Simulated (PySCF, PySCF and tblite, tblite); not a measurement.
# C₃H₄F₃NO: a path driven as rotation about a bond, and NMR exchange, part 2 of 2

PySCF and tblite. Atoms count from 0. Earlier steps stand in the parts before.

### 10 Single-point energy: PBE0/pcSseg-1 in dichloromethane

Job settings and geometry (Å):

```
{"job": {"kind": "sp", "xc": "PBE0", "basis": "pcSseg-1", "solvent": "dichloromethane", "pop": false}, "charge": 0, "multiplicity": 1}
C     -0.099998    -0.993372    -1.857039
N     -0.480659    -0.446922    -0.553183
C      0.505940    -0.563795     0.431308
O      0.414573    -1.200552     1.429200
C      1.849363     0.225580     0.134855
F      1.608305     1.337554    -0.584538
F      2.707852    -0.519501    -0.577553
F      2.465587     0.599208     1.253274
H     -0.979434    -0.953029    -2.494888
H      0.187819    -2.034247    -1.722374
H      0.719483    -0.453584    -2.342914
H     -0.768326     0.523766    -0.656399
```

What it wrote:

```text
coarse grid: 11144 points
cycle   1  E = -545.2972326667  dE =  1.388e+00  |g| = 1.170e+00  |ddm| = 3.037e+00
cycle   2  E = -544.6870940118  dE =  6.101e-01  |g| = 2.223e+00  |ddm| = 1.911e+00
cycle   3  E = -545.5345798852  dE = -8.475e-01  |g| = 2.130e-01  |ddm| = 1.394e+00
cycle   4  E = -545.5404888310  dE = -5.909e-03  |g| = 1.209e-01  |ddm| = 1.954e-01
cycle   5  E = -545.5429458544  dE = -2.457e-03  |g| = 1.231e-02  |ddm| = 7.469e-02
cycle   6  E = -545.5429743890  dE = -2.853e-05  |g| = 4.735e-03  |ddm| = 1.011e-02
cycle   7  E = -545.5429787822  dE = -4.393e-06  |g| = 1.063e-03  |ddm| = 3.286e-03
final grid: 112128 points
cycle   8  E = -545.6177656562  dE = -3.001e-05  |g| = 1.253e-02  |ddm| = 2.213e-02
cycle   9  E = -545.6176988484  dE =  6.681e-05  |g| = 2.302e-02  |ddm| = 2.113e-02
cycle  10  E = -545.6177947400  dE = -9.589e-05  |g| = 1.949e-03  |ddm| = 1.399e-02
cycle  11  E = -545.6177954989  dE = -7.589e-07  |g| = 2.153e-04  |ddm| = 1.272e-03
cycle  12  E = -545.6177955046  dE = -5.737e-09  |g| = 1.071e-04  |ddm| = 1.666e-04
cycle  13  E = -545.6177955064  dE = -1.727e-09  |g| = 2.463e-05  |ddm| = 6.283e-05
cycle  14  E = -545.6177955065  dE = -1.075e-10  |g| = 5.125e-06  |ddm| = 1.950e-05
converged SCF energy = -545.6177955065
```

It took 7.8 s on 1 thread of Arm Neoverse V1, shared host; peak memory 0.61 GiB.

Key values: HOMO -7.64 eV, LUMO -1.65 eV; dipole 3.63 D.

### 11 The path in numbers

Job settings and geometry (Å):

```
{"job": {"smiles": "CNC(=O)C(F)(F)F", "charge": 0, "mult": 1, "motion": "rotation", "what": "amide", "atoms": [2, 1], "drives": [{"terms": [["t", [3, 2, 1, 0], 0.25], ["t", [3, 2, 1, 11], 0.25], ["t", [4, 2, 1, 0], 0.25], ["t", [4, 2, 1, 11], 0.25]], "by": 180, "n": 12}], "flip": [2, 1], "study": "path", "level": {"kind": "nmr", "xc": "PBE0", "basis": "pcSseg-1", "solvent": "dichloromethane"}, "fields": [270, 400, 600], "first": 4, "seed": 30, "kind": "path"}, "charge": 0, "multiplicity": 1}
C     -1.913588     0.087793    -0.173640
N     -0.486476     0.171085    -0.381516
C      0.392981    -0.121368     0.584260
O      0.146869    -0.476674     1.707115
C      1.855214     0.055033     0.077488
F      2.069296     1.315871    -0.346204
F      2.095478    -0.737405    -0.985233
F      2.762866    -0.220960     1.001134
H     -2.354686    -0.633748    -0.861655
H     -2.375828     1.063119    -0.327045
H     -2.080955    -0.236848     0.851343
H     -0.161365     0.461358    -1.291913
```

What it wrote:

```text
stationary points (kcal/mol above the start)
  n  kind          group   xTB      DFT    lowest mode
  0  minimum      Cs       0.00     0.00      24.1
  1  saddle       C1      22.27    22.47    -251.8
  2  saddle       C1      23.00    24.25    -216.3
  3  minimum      C1       1.28     2.77      70.2

GFN2-xTB energies: T/K, barrier G, reaction G (kcal/mol), k forward, k back (1/s)
 150.00    21.80     1.66   1.14e-19   1.51e-17
 200.00    21.89     1.73    1.1e-11   4.26e-10
 250.00    22.00     1.79   7.07e-07    1.3e-05
 298.15    22.12     1.86   0.000915     0.0105
 350.00    22.26     1.92      0.229       1.82
 400.00    22.41     1.99       12.3       74.7
 500.00    22.72     2.12   3.27e+03   1.38e+04

PBE0/pcSseg-1 + D3(BJ), IEF-PCM dichloromethane energies: T/K, barrier G, reaction G (kcal/mol), k forward, k back (1/s)
 150.00    22.00     3.15   5.51e-20   1.08e-15
 200.00    22.09     3.21   6.07e-12   9.88e-09
 250.00    22.20     3.28   4.15e-07   0.000153
 298.15    22.32     3.34   0.000561     0.0791
 350.00    22.46     3.41      0.146       9.81
 400.00    22.61     3.48          8        317
 500.00    22.92     3.61   2.23e+03    4.2e+04
```

Barriers by level (kcal/mol; entropies in cal/(mol K)). Zero-point and thermal terms come from xTB in every row. ΔG‡ leaves symmetry out; the rate counts equivalent paths (a factor of 2) and all 2 saddles; effective ΔG‡, where given, is the barrier that would give that rate by Eyring's equation alone:

```
                                          level    ΔE‡  with zero-point    ΔH‡   ΔS‡  ΔG‡ (298 K)  ΔE of reaction  k at 298 K (1/s)  effective ΔG‡
                                       GFN2-xTB  22.27            21.65  21.24  -3.0        22.12            1.28           0.00092          21.60
PBE0/pcSseg-1 + D3(BJ), IEF-PCM dichloromethane  22.47            21.85  21.44  -3.0        22.32            2.77           0.00056          21.89
```

Sites that the driver pairs across this motion, and where their lines would merge (no couplings; faster rotations or exchange between molecules can average them sooner):

```
nucleus                        sites: shielding (ppm)  proton frequency (MHz)  spread (Hz)  coalescence (K)  lines at 298 K
    ¹⁷O                    O3: -18.6; O3 (end): -38.6                     600         1626        not given               –
    ¹⁹F    F5, F6, F7: 262.2; F5, F6, F7 (end): 260.1                     600         1200        not given               –
    ¹³C                    C0: 159.9; C0 (end): 156.6                     600          496        not given               –
     ¹H                  H11: 25.82; H11 (end): 26.24                     600          248        not given               –
    ¹³C                      C2: 26.1; C2 (end): 24.6                     600          225        not given               –
    ¹⁵N                    N1: 140.3; N1 (end): 142.4                     600          123        not given               –
    ¹³C                      C4: 60.4; C4 (end): 61.0                     600           88        not given               –
     ¹H  H8, H9, H10: 28.43; H8, H9, H10 (end): 28.33                     600           64        not given               –
```

A dash: the driver gave no coalescence for this row (it judged the minor form too scarce).

Rows that set an atom against itself at the end compare its shielding in the two forms.

Lines of quadrupolar nuclei are broad, so their coalescence could hardly be seen.

### 12 Shieldings, start: HSE06/pcSseg-1 in dichloromethane

Job settings and geometry (Å):

```
{"job": {"kind": "nmr", "xc": "HSE06", "basis": "pcSseg-1", "solvent": "dichloromethane", "pop": false}, "charge": 0, "multiplicity": 1}
C     -1.913588     0.087793    -0.173640
N     -0.486476     0.171085    -0.381516
C      0.392981    -0.121368     0.584260
O      0.146869    -0.476674     1.707115
C      1.855214     0.055033     0.077488
F      2.069296     1.315871    -0.346204
F      2.095478    -0.737405    -0.985233
F      2.762866    -0.220960     1.001134
H     -2.354686    -0.633748    -0.861655
H     -2.375828     1.063119    -0.327045
H     -2.080955    -0.236848     0.851343
H     -0.161365     0.461358    -1.291913
```

What it wrote:

```text
coarse grid: 11144 points
cycle   1  E = -545.3888533692  dE =  1.422e+00  |g| = 1.169e+00  |ddm| = 3.070e+00
cycle   2  E = -544.6178456280  dE =  7.710e-01  |g| = 2.359e+00  |ddm| = 2.365e+00
cycle   3  E = -545.6108993582  dE = -9.931e-01  |g| = 3.022e-01  |ddm| = 1.869e+00
cycle   4  E = -545.6249572928  dE = -1.406e-02  |g| = 1.387e-01  |ddm| = 2.786e-01
cycle   5  E = -545.6282896990  dE = -3.332e-03  |g| = 2.550e-02  |ddm| = 9.348e-02
cycle   6  E = -545.6284197749  dE = -1.301e-04  |g| = 8.678e-03  |ddm| = 2.102e-02
cycle   7  E = -545.6284341327  dE = -1.436e-05  |g| = 2.025e-03  |ddm| = 5.017e-03
cycle   8  E = -545.6284348380  dE = -7.054e-07  |g| = 5.248e-04  |ddm| = 1.665e-03
final grid: 112128 points
cycle   9  E = -545.7054721583  dE = -4.338e-05  |g| = 1.412e-02  |ddm| = 2.730e-02
cycle  10  E = -545.7054265510  dE =  4.561e-05  |g| = 2.063e-02  |ddm| = 1.866e-02
cycle  11  E = -545.7054950422  dE = -6.849e-05  |g| = 3.051e-03  |ddm| = 1.174e-02
cycle  12  E = -545.7054966864  dE = -1.644e-06  |g| = 4.265e-04  |ddm| = 2.336e-03
cycle  13  E = -545.7054967153  dE = -2.895e-08  |g| = 1.446e-04  |ddm| = 3.486e-04
cycle  14  E = -545.7054967194  dE = -4.062e-09  |g| = 2.854e-05  |ddm| = 1.029e-04
cycle  15  E = -545.7054967195  dE = -1.489e-10  |g| = 9.105e-06  |ddm| = 2.041e-05
converged SCF energy = -545.7054967195

GIAO shielding tensors (ppm)
atom      isotropic    diamagn.    paramagn.     s11        s22        s33       span
  0 C      159.155     244.443     -85.288    130.663    160.640    186.162     55.499
  1 N      139.205     329.822    -190.617     35.549    181.405    200.659    165.110
  2 C       25.059     248.755    -223.697    -65.920     58.563     82.533    148.452
  3 O      -19.570     401.399    -420.970   -289.784   -144.860    375.933    665.717
  4 C       59.363     244.312    -184.949     47.910     53.714     76.467     28.557
  5 F      253.957     474.049    -220.092    168.918    242.938    350.014    181.096
  6 F      253.903     474.317    -220.415    168.870    242.864    349.975    181.105
  7 F      275.871     468.000    -192.129    198.995    285.479    343.139    144.143
  8 H       28.831      27.938       0.893     23.449     26.954     36.090     12.641
  9 H       28.832      27.809       1.023     23.450     26.955     36.092     12.642
 10 H       27.652      29.071      -1.419     23.185     27.779     31.991      8.806
 11 H       25.833      34.236      -8.402     19.010     28.886     29.604     10.595
```

It took 20 s on 1 thread of Arm Neoverse V1, shared host; peak memory 0.89 GiB.

This run: HOMO -7.56 eV, LUMO -0.60 eV; dipole 5.06 D.

### 13 Single-point energy, saddle of leg 1: HSE06/pcSseg-1 in dichloromethane

Job settings and geometry (Å):

```
{"job": {"kind": "sp", "xc": "HSE06", "basis": "pcSseg-1", "solvent": "dichloromethane", "pop": false}, "charge": 0, "multiplicity": 1}
C     -1.718965     0.259002    -0.184075
N     -0.485493    -0.434382    -0.574842
C      0.449121    -0.505479     0.475166
O      0.324895    -1.028334     1.538598
C      1.754784     0.255207     0.082676
F      1.494044     1.547628    -0.152277
F      2.288418    -0.254787    -1.034050
F      2.684550     0.199129     1.035517
H     -2.394515     0.236170    -1.034698
H     -1.469422     1.294670     0.040151
H     -2.206192    -0.191543     0.686405
H     -0.721224    -1.377282    -0.878569
```

What it wrote:

```text
coarse grid: 11144 points
cycle   1  E = -545.3563608774  dE =  1.363e+00  |g| = 1.152e+00  |ddm| = 3.062e+00
cycle   2  E = -544.6707986903  dE =  6.856e-01  |g| = 2.282e+00  |ddm| = 1.991e+00
cycle   3  E = -545.5790141741  dE = -9.082e-01  |g| = 2.547e-01  |ddm| = 1.516e+00
cycle   4  E = -545.5885615809  dE = -9.547e-03  |g| = 1.268e-01  |ddm| = 2.314e-01
cycle   5  E = -545.5912803883  dE = -2.719e-03  |g| = 1.481e-02  |ddm| = 7.691e-02
cycle   6  E = -545.5913232694  dE = -4.288e-05  |g| = 4.911e-03  |ddm| = 1.383e-02
cycle   7  E = -545.5913285677  dE = -5.298e-06  |g| = 1.145e-03  |ddm| = 3.687e-03
final grid: 112128 points
cycle   8  E = -545.6694430371  dE = -3.759e-05  |g| = 1.479e-02  |ddm| = 2.646e-02
cycle   9  E = -545.6693989734  dE =  4.406e-05  |g| = 2.176e-02  |ddm| = 1.961e-02
cycle  10  E = -545.6694732357  dE = -7.426e-05  |g| = 3.304e-03  |ddm| = 1.222e-02
cycle  11  E = -545.6694750510  dE = -1.815e-06  |g| = 4.410e-04  |ddm| = 2.192e-03
cycle  12  E = -545.6694750820  dE = -3.099e-08  |g| = 1.358e-04  |ddm| = 3.246e-04
cycle  13  E = -545.6694750854  dE = -3.436e-09  |g| = 3.523e-05  |ddm| = 9.964e-05
cycle  14  E = -545.6694750857  dE = -2.614e-10  |g| = 6.499e-06  |ddm| = 2.712e-05
converged SCF energy = -545.6694750857
```

It took 9.9 s on 1 thread of Arm Neoverse V1, shared host; peak memory 0.7 GiB.

Key values: HOMO -7.29 eV, LUMO -2.14 eV; dipole 3.43 D.

### 14 Shieldings, end: HSE06/pcSseg-1 in dichloromethane

Job settings and geometry (Å):

```
{"job": {"kind": "nmr", "xc": "HSE06", "basis": "pcSseg-1", "solvent": "dichloromethane", "pop": false}, "charge": 0, "multiplicity": 1}
C     -1.404919     0.435533    -0.498962
N     -0.692180    -0.742251    -0.055544
C      0.573709    -0.846312     0.364668
O      1.080703    -1.861316     0.772947
C      1.406938     0.466479     0.283979
F      0.824789     1.479829     0.950255
F      1.567233     0.886730    -0.984513
F      2.617832     0.300940     0.799959
H     -2.278006     0.117333    -1.063287
H     -0.781568     1.048920    -1.146721
H     -1.732429     1.040337     0.350221
H     -1.228452    -1.594532     0.041618
```

What it wrote:

```text
coarse grid: 11144 points
cycle   1  E = -545.3827052660  dE =  1.426e+00  |g| = 1.172e+00  |ddm| = 3.063e+00
cycle   2  E = -544.5886031675  dE =  7.941e-01  |g| = 2.380e+00  |ddm| = 2.491e+00
cycle   3  E = -545.6036868803  dE = -1.015e+00  |g| = 3.166e-01  |ddm| = 1.995e+00
cycle   4  E = -545.6195400232  dE = -1.585e-02  |g| = 1.404e-01  |ddm| = 2.923e-01
cycle   5  E = -545.6229260759  dE = -3.386e-03  |g| = 2.822e-02  |ddm| = 9.631e-02
cycle   6  E = -545.6230898088  dE = -1.637e-04  |g| = 8.313e-03  |ddm| = 2.241e-02
cycle   7  E = -545.6231024098  dE = -1.260e-05  |g| = 2.373e-03  |ddm| = 4.797e-03
cycle   8  E = -545.6231033894  dE = -9.796e-07  |g| = 5.095e-04  |ddm| = 1.839e-03
final grid: 112128 points
cycle   9  E = -545.7006825282  dE = -4.253e-05  |g| = 1.440e-02  |ddm| = 3.033e-02
cycle  10  E = -545.7006314353  dE =  5.109e-05  |g| = 2.158e-02  |ddm| = 1.922e-02
cycle  11  E = -545.7007108709  dE = -7.944e-05  |g| = 3.564e-03  |ddm| = 1.272e-02
cycle  12  E = -545.7007130332  dE = -2.162e-06  |g| = 4.763e-04  |ddm| = 2.734e-03
cycle  13  E = -545.7007130709  dE = -3.773e-08  |g| = 1.378e-04  |ddm| = 3.827e-04
cycle  14  E = -545.7007130746  dE = -3.641e-09  |g| = 3.433e-05  |ddm| = 1.014e-04
cycle  15  E = -545.7007130748  dE = -2.244e-10  |g| = 1.063e-05  |ddm| = 2.546e-05
converged SCF energy = -545.7007130748

GIAO shielding tensors (ppm)
atom      isotropic    diamagn.    paramagn.     s11        s22        s33       span
  0 C      155.872     245.989     -90.117    136.199    146.662    184.755     48.556
  1 N      141.308     328.213    -186.905     34.803    166.375    222.745    187.943
  2 C       23.575     246.371    -222.796    -66.267     55.490     81.500    147.767
  3 O      -39.686     398.365    -438.051   -281.261   -170.173    332.377    613.638
  4 C       59.949     243.552    -183.603     46.923     54.402     78.522     31.599
  5 F      254.330     475.343    -221.012    168.661    256.047    338.284    169.623
  6 F      255.672     474.399    -218.727    171.362    248.214    347.441    176.080
  7 F      267.286     468.090    -200.804    189.352    271.310    341.195    151.843
  8 H       28.561      27.872       0.689     23.971     26.504     35.208     11.236
  9 H       28.089      29.822      -1.733     23.451     29.138     31.678      8.228
 10 H       28.343      29.051      -0.708     24.210     26.322     34.496     10.286
 11 H       26.246      31.835      -5.589     19.945     25.217     33.576     13.631
```

Wall time 21 s (1 thread of Arm Neoverse V1, shared host); peak memory 0.9 GiB.

In short: HOMO -7.47 eV, LUMO -0.74 eV; dipole 5.38 D.

### 15 Single-point energy: HSE06/pcSseg-1 in dichloromethane

Job settings and geometry (Å):

```
{"job": {"kind": "sp", "xc": "HSE06", "basis": "pcSseg-1", "solvent": "dichloromethane", "pop": false}, "charge": 0, "multiplicity": 1}
C     -0.099998    -0.993372    -1.857039
N     -0.480659    -0.446922    -0.553183
C      0.505940    -0.563795     0.431308
O      0.414573    -1.200552     1.429200
C      1.849363     0.225580     0.134855
F      1.608305     1.337554    -0.584538
F      2.707852    -0.519501    -0.577553
F      2.465587     0.599208     1.253274
H     -0.979434    -0.953029    -2.494888
H      0.187819    -2.034247    -1.722374
H      0.719483    -0.453584    -2.342914
H     -0.768326     0.523766    -0.656399
```

What it wrote:

```text
coarse grid: 11144 points
cycle   1  E = -545.3474559539  dE =  1.367e+00  |g| = 1.164e+00  |ddm| = 3.048e+00
cycle   2  E = -544.6244859364  dE =  7.230e-01  |g| = 2.334e+00  |ddm| = 2.044e+00
cycle   3  E = -545.5771354468  dE = -9.526e-01  |g| = 2.426e-01  |ddm| = 1.556e+00
cycle   4  E = -545.5850897424  dE = -7.954e-03  |g| = 1.353e-01  |ddm| = 2.309e-01
cycle   5  E = -545.5881988531  dE = -3.109e-03  |g| = 1.529e-02  |ddm| = 8.550e-02
cycle   6  E = -545.5882456480  dE = -4.679e-05  |g| = 5.559e-03  |ddm| = 1.327e-02
cycle   7  E = -545.5882517377  dE = -6.090e-06  |g| = 1.197e-03  |ddm| = 3.693e-03
final grid: 112128 points
cycle   8  E = -545.6663292523  dE = -4.467e-05  |g| = 1.430e-02  |ddm| = 2.734e-02
cycle   9  E = -545.6662887438  dE =  4.051e-05  |g| = 2.053e-02  |ddm| = 1.896e-02
cycle  10  E = -545.6663542471  dE = -6.550e-05  |g| = 2.811e-03  |ddm| = 1.145e-02
cycle  11  E = -545.6663561714  dE = -1.924e-06  |g| = 4.823e-04  |ddm| = 1.947e-03
cycle  12  E = -545.6663562083  dE = -3.692e-08  |g| = 1.413e-04  |ddm| = 3.604e-04
cycle  13  E = -545.6663562120  dE = -3.716e-09  |g| = 3.732e-05  |ddm| = 1.111e-04
cycle  14  E = -545.6663562123  dE = -2.899e-10  |g| = 7.625e-06  |ddm| = 3.114e-05
converged SCF energy = -545.6663562123
```

Wall time 11 s (1 thread of Arm Neoverse V1, shared host); peak memory 0.69 GiB.

Key values: HOMO -7.24 eV, LUMO -2.05 eV; dipole 3.64 D.

### 16 Second level: HSE06/pcSseg-1 + D3(BJ), IEF-PCM dichloromethane

Job settings and geometry (Å):

```
{"job": {"smiles": "CNC(=O)C(F)(F)F", "charge": 0, "mult": 1, "motion": "rotation", "what": "amide", "atoms": [2, 1], "drives": [{"terms": [["t", [3, 2, 1, 0], 0.25], ["t", [3, 2, 1, 11], 0.25], ["t", [4, 2, 1, 0], 0.25], ["t", [4, 2, 1, 11], 0.25]], "by": 180, "n": 12}], "flip": [2, 1], "study": "path", "level": {"kind": "nmr", "xc": "HSE06", "basis": "pcSseg-1", "solvent": "dichloromethane", "wide": true}, "fields": [270, 400, 600], "first": 4, "seed": 30, "kind": "pathvar"}, "charge": 0, "multiplicity": 1}
C     -1.913588     0.087793    -0.173640
N     -0.486476     0.171085    -0.381516
C      0.392981    -0.121368     0.584260
O      0.146869    -0.476674     1.707115
C      1.855214     0.055033     0.077488
F      2.069296     1.315871    -0.346204
F      2.095478    -0.737405    -0.985233
F      2.762866    -0.220960     1.001134
H     -2.354686    -0.633748    -0.861655
H     -2.375828     1.063119    -0.327045
H     -2.080955    -0.236848     0.851343
H     -0.161365     0.461358    -1.291913
```

What it wrote:

```text
stationary points (kcal/mol above the start)
  n  kind          group   xTB      DFT    lowest mode
  0  minimum      Cs       0.00     0.00      24.1
  1  saddle       C1      22.27    22.53    -251.8
  2  saddle       C1      23.00    24.36    -216.3
  3  minimum      C1       1.28     2.83      70.2

GFN2-xTB energies: T/K, barrier G, reaction G (kcal/mol), k forward, k back (1/s)
 150.00    21.80     1.66   1.14e-19   1.51e-17
 200.00    21.89     1.73    1.1e-11   4.26e-10
 250.00    22.00     1.79   7.07e-07    1.3e-05
 298.15    22.12     1.86   0.000915     0.0105
 350.00    22.26     1.92      0.229       1.82
 400.00    22.41     1.99       12.3       74.7
 500.00    22.72     2.12   3.27e+03   1.38e+04

PBE0/pcSseg-1 + D3(BJ), IEF-PCM dichloromethane energies: T/K, barrier G, reaction G (kcal/mol), k forward, k back (1/s)
 150.00    22.00     3.15   5.51e-20   1.08e-15
 200.00    22.09     3.21   6.07e-12   9.88e-09
 250.00    22.20     3.28   4.15e-07   0.000153
 298.15    22.32     3.34   0.000561     0.0791
 350.00    22.46     3.41      0.146       9.81
 400.00    22.61     3.48          8        317
 500.00    22.92     3.61   2.23e+03    4.2e+04

HSE06/pcSseg-1 + D3(BJ), IEF-PCM dichloromethane energies: T/K, barrier G, reaction G (kcal/mol), k forward, k back (1/s)
 150.00    22.06     3.21   4.46e-20   1.08e-15
 200.00    22.16     3.28   5.17e-12   9.89e-09
 250.00    22.26     3.34   3.65e-07   0.000153
 298.15    22.38     3.41   0.000503      0.079
 350.00    22.52     3.47      0.132       9.78
 400.00    22.67     3.54       7.35        316
 500.00    22.99     3.67   2.08e+03   4.18e+04
```

Barriers by level (kcal/mol; entropies in cal/(mol K)). Zero-point and thermal terms come from xTB in every row. ΔG‡ leaves symmetry out; the rate counts equivalent paths (a factor of 2) and all 2 saddles; effective ΔG‡, where given, is the barrier that would give that rate by Eyring's equation alone:

```
                                           level    ΔE‡  with zero-point    ΔH‡   ΔS‡  ΔG‡ (298 K)  ΔE of reaction  k at 298 K (1/s)  effective ΔG‡
                                        GFN2-xTB  22.27            21.65  21.24  -3.0        22.12            1.28           0.00092          21.60
 PBE0/pcSseg-1 + D3(BJ), IEF-PCM dichloromethane  22.47            21.85  21.44  -3.0        22.32            2.77           0.00056          21.89
HSE06/pcSseg-1 + D3(BJ), IEF-PCM dichloromethane  22.53            21.91  21.50  -3.0        22.38            2.83            0.0005          21.95
```

### 17 Summary of results

The summary covers parts 1 to 2.

```
                                                 quantity                               value
barrier (PBE0/pcSseg-1 + D3(BJ), IEF-PCM dichloromethane)  ΔE‡ 22.5, ΔG‡(298 K) 22.3 kcal/mol
                                       barrier (GFN2-xTB)                   ΔE‡ 22.3 kcal/mol
                                            rate at 298 K                         0.00056 s⁻¹
                                          end of the path         2.8 kcal/mol from the start
```

What this shows: The barrier is 22.5 kcal/mol at the DFT level (xTB: 22.3); with thermal terms and the count of paths the DFT value gives a rate of 0.00056 s⁻¹ at 298 K. An error of 1.4 kcal/mol changes that rate tenfold.
